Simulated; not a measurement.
# An O vacancy in wurtzite ZnO, 95 atoms, charge +2, part 2 of 2

PAW. The steps go on from the part before.

## (5) HSE06 on the same atoms

Contents of in.yaml:

```yaml
crystal:
  lattice:
    - [9.689772, 0.000000, 0.000000]
    - [0.000000, 11.188785, 0.000000]
    - [0.000000, 0.000000, 10.429038]
  atoms:
    - { symbol: Zn, position: [0.165063, 0.083723, 0.247024] }
    - { symbol: Zn, position: [0.163808, 0.084684, 0.749143] }
    - { symbol: Zn, position: [0.999426, 0.333023, 0.247726] }
    - { symbol: Zn, position: [0.001992, 0.335531, 0.745807] }
    - { symbol: Zn, position: [0.501308, 0.083699, 0.246987] }
    - { symbol: Zn, position: [0.502618, 0.084666, 0.749125] }
    - { symbol: Zn, position: [0.333153, 0.324129, 0.244406] }
    - { symbol: Zn, position: [0.333171, 0.332294, 0.745839] }
    - { symbol: Zn, position: [0.181934, 0.577770, 0.240263] }
    - { symbol: Zn, position: [0.168004, 0.581790, 0.751583] }
    - { symbol: Zn, position: [0.000742, 0.831591, 0.247854] }
    - { symbol: Zn, position: [0.999518, 0.836356, 0.756667] }
    - { symbol: Zn, position: [0.833162, 0.083196, 0.246732] }
    - { symbol: Zn, position: [0.833208, 0.085872, 0.747876] }
    - { symbol: Zn, position: [0.666868, 0.333062, 0.247694] }
    - { symbol: Zn, position: [0.664354, 0.335548, 0.745839] }
    - { symbol: Zn, position: [0.484085, 0.577749, 0.240599] }
    - { symbol: Zn, position: [0.498555, 0.581822, 0.751654] }
    - { symbol: Zn, position: [0.333198, 0.838689, 0.247999] }
    - { symbol: Zn, position: [0.333258, 0.840077, 0.752328] }
    - { symbol: Zn, position: [0.833115, 0.581301, 0.248008] }
    - { symbol: Zn, position: [0.833235, 0.580994, 0.760550] }
    - { symbol: Zn, position: [0.665614, 0.831534, 0.247838] }
    - { symbol: Zn, position: [0.667028, 0.836307, 0.756639] }
    - { symbol: Zn, position: [0.001596, 0.172891, 0.496698] }
    - { symbol: Zn, position: [0.998772, 0.167748, 0.997503] }
    - { symbol: Zn, position: [0.333093, 0.149514, 0.501969] }
    - { symbol: Zn, position: [0.333022, 0.164734, 0.993877] }
    - { symbol: Zn, position: [0.184674, 0.408369, 0.492570] }
    - { symbol: Zn, position: [0.167003, 0.414296, 0.997218] }
    - { symbol: Zn, position: [0.973669, 0.683094, 0.514537] }
    - { symbol: Zn, position: [0.002292, 0.665441, 0.006955] }
    - { symbol: Zn, position: [0.664516, 0.172856, 0.496700] }
    - { symbol: Zn, position: [0.667220, 0.167740, 0.997483] }
    - { symbol: Zn, position: [0.481604, 0.408258, 0.492682] }
    - { symbol: Zn, position: [0.499067, 0.414340, 0.997270] }
    - { symbol: Zn, position: [0.333191, 0.679610, 0.509785] }
    - { symbol: Zn, position: [0.333032, 0.670226, 0.991987] }
    - { symbol: Zn, position: [0.164051, 0.918614, 0.501706] }
    - { symbol: Zn, position: [0.165591, 0.918517, 0.000689] }
    - { symbol: Zn, position: [0.833075, 0.415374, 0.501522] }
    - { symbol: Zn, position: [0.833043, 0.414392, 0.998937] }
    - { symbol: Zn, position: [0.691919, 0.682786, 0.514291] }
    - { symbol: Zn, position: [0.663769, 0.665439, 0.007087] }
    - { symbol: Zn, position: [0.501923, 0.918599, 0.501719] }
    - { symbol: Zn, position: [0.500447, 0.918482, 0.000654] }
    - { symbol: Zn, position: [0.832899, 0.927301, 0.499627] }
    - { symbol: Zn, position: [0.833001, 0.917758, 0.001402] }
    - { symbol: O, position: [0.999042, 0.167507, 0.187193] }
    - { symbol: O, position: [0.999534, 0.169211, 0.685603] }
    - { symbol: O, position: [0.333187, 0.160267, 0.182463] }
    - { symbol: O, position: [0.333212, 0.164638, 0.689524] }
    - { symbol: O, position: [0.168544, 0.413589, 0.187849] }
    - { symbol: O, position: [0.169025, 0.419988, 0.679682] }
    - { symbol: O, position: [0.008026, 0.660381, 0.200684] }
    - { symbol: O, position: [0.999898, 0.666475, 0.693047] }
    - { symbol: O, position: [0.667338, 0.167524, 0.187177] }
    - { symbol: O, position: [0.666889, 0.169222, 0.685610] }
    - { symbol: O, position: [0.497765, 0.413642, 0.187919] }
    - { symbol: O, position: [0.497342, 0.420030, 0.679741] }
    - { symbol: O, position: [0.333178, 0.674738, 0.181390] }
    - { symbol: O, position: [0.333298, 0.670881, 0.692511] }
    - { symbol: O, position: [0.164631, 0.916401, 0.189617] }
    - { symbol: O, position: [0.164352, 0.916665, 0.689509] }
    - { symbol: O, position: [0.833195, 0.416198, 0.188572] }
    - { symbol: O, position: [0.833189, 0.419402, 0.689563] }
    - { symbol: O, position: [0.658231, 0.660289, 0.200840] }
    - { symbol: O, position: [0.666676, 0.666477, 0.693023] }
    - { symbol: O, position: [0.501803, 0.916373, 0.189586] }
    - { symbol: O, position: [0.502155, 0.916642, 0.689511] }
    - { symbol: O, position: [0.833198, 0.914149, 0.191313] }
    - { symbol: O, position: [0.833250, 0.916196, 0.688431] }
    - { symbol: O, position: [0.161311, 0.080761, 0.436389] }
    - { symbol: O, position: [0.164138, 0.083297, 0.937269] }
    - { symbol: O, position: [0.005682, 0.343375, 0.437942] }
    - { symbol: O, position: [0.000020, 0.334358, 0.935207] }
    - { symbol: O, position: [0.504817, 0.080709, 0.436367] }
    - { symbol: O, position: [0.501880, 0.083268, 0.937243] }
    - { symbol: O, position: [0.333056, 0.308202, 0.431569] }
    - { symbol: O, position: [0.333045, 0.332709, 0.934422] }
    - { symbol: O, position: [0.333021, 0.540438, 0.412255] }
    - { symbol: O, position: [0.166221, 0.582593, 0.939555] }
    - { symbol: O, position: [0.998536, 0.834175, 0.438786] }
    - { symbol: O, position: [0.999369, 0.830990, 0.944135] }
    - { symbol: O, position: [0.833088, 0.090389, 0.436876] }
    - { symbol: O, position: [0.833015, 0.082590, 0.937099] }
    - { symbol: O, position: [0.660467, 0.343338, 0.437911] }
    - { symbol: O, position: [0.666009, 0.334367, 0.935228] }
    - { symbol: O, position: [0.499866, 0.582633, 0.939605] }
    - { symbol: O, position: [0.332991, 0.835877, 0.439436] }
    - { symbol: O, position: [0.332998, 0.837174, 0.939269] }
    - { symbol: O, position: [0.833045, 0.583823, 0.439975] }
    - { symbol: O, position: [0.833018, 0.584883, 0.947630] }
    - { symbol: O, position: [0.667443, 0.834083, 0.438806] }
    - { symbol: O, position: [0.666701, 0.830957, 0.944130] }
  symmetry: { detect: false }
kpoints:
  mp_grid: { grid: [1, 1, 1], shift: [0.25, 0.25, 0.25] }
hamiltonian:
  xc: hse06
total_charge: 2
scf:
  occupations: { method: fermi_dirac, width: 0.01 }
output:
  forces: true
  eigenvalues: true
  populations: true
  charged_corrections: { epsilon: 8.3 }
  eigenstates: { kpoints: [[0.25, 0.25, 0.25]], e_range: [-6.0, 6.0], localisation: true }
```

Launch:

```console
$ dft run in.yaml --threads 8 --pin off --max-ram 118750MiB --runs-dir r --events-out ev --progress --plain --backend cuda --devices 0, --max-vram 170GiB
```

From the report of the run (the log itself wasn't saved):

| item | value |
| --- | --- |
| plane waves | 22135 |
| k points | 1 |
| bands | 523 |
| electrons | 856 |
| SCF iterations | 22 |
| outer exchange loops | 3 |
| free energy (eV) | -186007.6936 |
| E at zero smearing (eV) | -186007.6936 |
| Fermi energy (eV) | 7.454 |
| largest force (eV/Å) | 0.191 on atom 92 |
| monopole term (eV) | 0.940 |

Run time: 37 s. Hardware: 1 × NVIDIA GB200 with 8 threads of Arm Neoverse-V2, shared host; peak host memory 4.7 GiB.

Top filled level 5.979 eV, lowest empty level 8.929 eV: 2.95 eV apart at the single k point (¼, ¼, ¼).

Frontier states and how far they spread:

| level (eV) | spin | filling | atoms sharing it | main element | its share | largest atom |
| --- | --- | --- | --- | --- | --- | --- |
| -0.37 | both | 2.00 | 66.4 | O | 0.73 | – |
| -0.34 | both | 2.00 | 51.9 | O | 0.73 | – |
| -0.32 | both | 2.00 | 52.2 | O | 0.73 | – |
| -0.28 | both | 2.00 | 57.1 | O | 0.72 | – |
| -0.23 | both | 2.00 | 43.5 | O | 0.74 | – |
| -0.07 | both | 2.00 | 58.1 | O | 0.74 | – |
| 0.00 | both | 2.00 | 57.2 | O | 0.73 | – |
| 2.95 | both | 0.00 | 43.6 | Zn | 0.54 | – |

## (6) What came out

This closing draws on all 2 parts.

| level | time | top filled to lowest empty (eV) |
| --- | --- | --- |
| PBEsol, relaxation | 6.1 s (GPU) | 1.58 |
| HSE06 | 36 s (GPU) | 3.18 |
| HSE06, at the band's top | 37 s (GPU) | 2.95 |

| quantity | value |
| --- | --- |
| relaxation | 7 recorded steps, 2.13 eV gained |
| largest shift | 0.50 Å (Zn35) |
| barrier forwards, backwards | 1.38, 1.38 eV |
| jump | O by 3.19 Å |
| band iterations | 9 |
| top less start by HSE06 | 1.55 eV |

**What this shows.** The relaxation lowers the energy by 2.13 eV; the largest shift is 0.50 Å (Zn35). The PBEsol barrier is 1.38 eV forwards and 1.38 eV back, about 53 times kT at 300 K, without charge corrections. The cell's size and k points aren't converged for it. The top is a first-order saddle. On the same two geometries HSE06 gives 1.55 eV. At the same k points, PBEsol gives a spacing 1.60 eV smaller than the 3.18 eV of HSE06. In a defect cell this spacing can involve defect levels, so it need not be the gap.
